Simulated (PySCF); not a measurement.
# One shape, several levels: C2H5FOSi (SMILES F/C=C/O[SiH3])

We compute a comparison of 5 runs (HF/STO-3G, HF/3-21G, B3LYP/6-31G*, PBE0/def2-SVP) of C2H5FOSi. 

The results are computed with PySCF 2.14.0.

## (1) The system as given

C2H5FOSi has 10 atoms, charge 0, and is taken as a singlet. SMILES: `F/C=C/O[SiH3]`. Geometry: relaxed at GFN2-xTB. This is one conformer, not always the lowest.

Bond lengths: F1–C2 1.346 Å, C2–C3 1.324 Å, C3–O4 1.339 Å, O4–Si5 1.635 Å, C2–H6 1.078 Å, C3–H7 1.083 Å, Si5–H8 1.464 Å, Si5–H9 1.452 Å, Si5–H10 1.464 Å. Some angles: F1–C2–C3 120.4°, C2–C3–O4 121.6°, C3–O4–Si5 131.7°, F1–C2–H6 113.3°, C3–C2–H6 126.3°, C2–C3–H7 120.5°, O4–C3–H7 117.9°, O4–Si5–H8 110.3°, O4–Si5–H9 98.3°, O4–Si5–H10 110.3°.

## (2) Energy and forces at HF/STO-3G (run 1)

The input, run.py:

```python
# F/C=C/O[SiH3]
import pyscf.grad
from pyscf import gto, scf

mol = gto.M(
    atom=[
    ('F', (-2.278500, 1.692730, 1.416640)),
    ('C', (-1.241740, 0.834680, 1.402190)),
    ('C', (-0.656840, 0.509080, 0.259420)),
    ('O', (0.376200, -0.342000, 0.217930)),
    ('Si', (1.268530, -0.909240, -1.028500)),
    ('H', (-0.973660, 0.474600, 2.381970)),
    ('H', (-1.005240, 0.929830, -0.675720)),
    ('H', (0.416010, -1.627990, -1.976910)),
    ('H', (2.169720, -1.758630, -0.270130)),
    ('H', (1.925520, 0.196950, -1.726890)),
],
    verbose=3,
    basis='sto-3g',
    max_memory=1860,
)

mf = scf.RHF(mol)
mf.conv_tol = 1e-10
mf.kernel()
if not mf.converged:
    mf = mf.newton().run(mf.mo_coeff, mf.mo_occ)

energy = mf.e_tot
print(f'total energy: {energy:.8f} hartree')
grad = mf.Gradients().kernel()
dip = mf.dip_moment()
pop, q = mf.mulliken_pop()
```

Started as:

```
$ OMP_NUM_THREADS=1 python run.py
```

Standard output:

```text
converged SCF energy = -535.161957140883
total energy: -535.16195714 hartree
[... 8 lines left out ...]
Dipole moment(X, Y, Z, Debye):  1.37792, -0.90349, -1.72487
[... 45 lines left out ...]
charge of    9H =     -0.15965
```

It took 2.1 s on 1 thread of Intel Xeon Platinum 8259CL at 2.50GHz (Skylake/Cascade Lake), shared host; peak memory 0.12 GiB.

## (3) Energy and forces at HF/3-21G (run 2)

The input, job.py:

```python
from pyscf import gto, scf

system = gto.M(
    atom='''
F     -2.278500     1.692730     1.416640
C     -1.241740     0.834680     1.402190
C     -0.656840     0.509080     0.259420
O      0.376200    -0.342000     0.217930
Si     1.268530    -0.909240    -1.028500
H     -0.973660     0.474600     2.381970
H     -1.005240     0.929830    -0.675720
H      0.416010    -1.627990    -1.976910
H      2.169720    -1.758630    -0.270130
H      1.925520     0.196950    -1.726890
''',
    verbose=4,
    max_memory=1860,
    spin=0,
    basis='3-21g',
)

hf = scf.RHF(system)
hf.conv_tol = 1e-10
hf.kernel()
if not hf.converged:
    hf = hf.newton().run(hf.mo_coeff, hf.mo_occ)

etot = hf.e_tot
print(f'total energy: {etot:.8f} hartree')
grad = hf.nuc_grad_method().kernel()
hf.analyze()
```

Started as:

```
$ OMP_NUM_THREADS=1 python job.py
```

Standard output:

```text
PySCF version 2.14.0

[... 84 lines left out ...]
Two-electron Coulomb Energy =          470.531824840986133
[... 13 lines left out ...]
MO #11  energy= -1.39810579185996  occ= 2
[... 11 lines left out ...]
MO #23  energy= -0.471598954967868 occ= 2
[... 11 lines left out ...]
MO #35  energy= 0.467335150006343  occ= 0
[... 11 lines left out ...]
MO #47  energy= 1.33786993852899   occ= 0
[... 11 lines left out ...]
MO #59  energy= 4.1135385620737    occ= 0
[... 72 lines left out ...]
Dipole moment(X, Y, Z, Debye):  1.55774, -1.04687, -1.76671
```

Wall time 2.5 s (1 thread of Intel Xeon Platinum 8259CL at 2.50GHz (Skylake/Cascade Lake), shared host); peak memory 0.13 GiB.

Runs 3 to 4 aren't shown in full; the table further down has their settings and results.

## (4) Energy and forces at PBE0/def2-SVP (run 5)

The input, calc.py:

```python
# F/C=C/O[SiH3]
from pyscf import gto, dft

mol = gto.M(
    atom='''
F     -2.278500     1.692730     1.416640
C     -1.241740     0.834680     1.402190
C     -0.656840     0.509080     0.259420
O      0.376200    -0.342000     0.217930
Si     1.268530    -0.909240    -1.028500
H     -0.973660     0.474600     2.381970
H     -1.005240     0.929830    -0.675720
H      0.416010    -1.627990    -1.976910
H      2.169720    -1.758630    -0.270130
H      1.925520     0.196950    -1.726890
''',
    spin=0,
    max_memory=1860,
    verbose=4,
    basis='def2-svp',
)

mf = dft.RKS(mol, xc='pbe0')
mf.conv_tol = 1e-10
mf.grids.level = 5
mf.kernel()
if not mf.converged:
    mf = mf.newton().run(mf.mo_coeff, mf.mo_occ)

etot = mf.e_tot
print('E = %.10f Eh' % etot)
grad = mf.nuc_grad_method().kernel()
mf.analyze()
```

Started as:

```
$ OMP_NUM_THREADS=1 python calc.py
```

Standard output:

```text
PySCF version 2.14.0

[... 110 lines left out ...]
MO #9   energy= -3.69754688354383  occ= 2
[... 17 lines left out ...]
MO #27  energy= 0.0715220534800807 occ= 0
[... 17 lines left out ...]
MO #45  energy= 0.546157682881651  occ= 0
[... 17 lines left out ...]
MO #63  energy= 1.36478252598001   occ= 0
[... 17 lines left out ...]
MO #81  energy= 2.15705928158454   occ= 0
[... 17 lines left out ...]
MO #99  energy= 3.87298527941356   occ= 0
[... 112 lines left out ...]
Dipole moment(X, Y, Z, Debye):  1.16975, -0.81626, -1.10777
```

Run time: 38 s. Hardware: 1 thread of Intel Xeon Platinum 8259CL at 2.50GHz (Skylake/Cascade Lake), shared host; peak memory 0.98 GiB.

## (5) All runs side by side

```csv
run,level,integration grid,Cartesian functions,energy (Eh),dipole moment (D),HOMO energy (eV),LUMO energy (eV),wall time
1,HF/STO-3G,–,no,-535.161957,2.39,-6.36,9.28,2.1 s
2,HF/3-21G,–,no,-538.936142,2.58,-9.24,3.72,2.5 s
3,B3LYP/6-31G* (spherical functions),5,no,-543.746669,1.76,-6.08,0.05,37 s
4,B3LYP/6-31G* (Cartesian functions),5,yes,-543.752040,1.76,-6.09,0.03,38 s
5,PBE0/def2-SVP,5,no,-543.076239,1.81,-6.61,0.29,38 s
```

## (6) Outcome

| quantity | value |
| --- | --- |
| run 5: total energy | -543.07624 Eh |
| run 5: dipole moment | 1.81 D |
| run 5: HOMO energy | -6.61 eV |
| run 5: LUMO energy | 0.29 eV |
| run 5: HOMO–LUMO gap | 6.90 eV |
| run 5: largest force on an atom | 1.292 eV/Å |

**Reading.** The dipole moment (its size) runs from 1.76 D (B3LYP/6-31G*) to 2.58 D (HF/3-21G). The two ends differ in method and basis. The HOMO–LUMO gap runs from 6.12 eV (B3LYP/6-31G*) to 15.64 eV (HF/STO-3G). Totals of different functionals can't be ranked against each other. In run 1 the basis is minimal, so the values are rough. All runs together took 1.9 min, the longest 38 s.
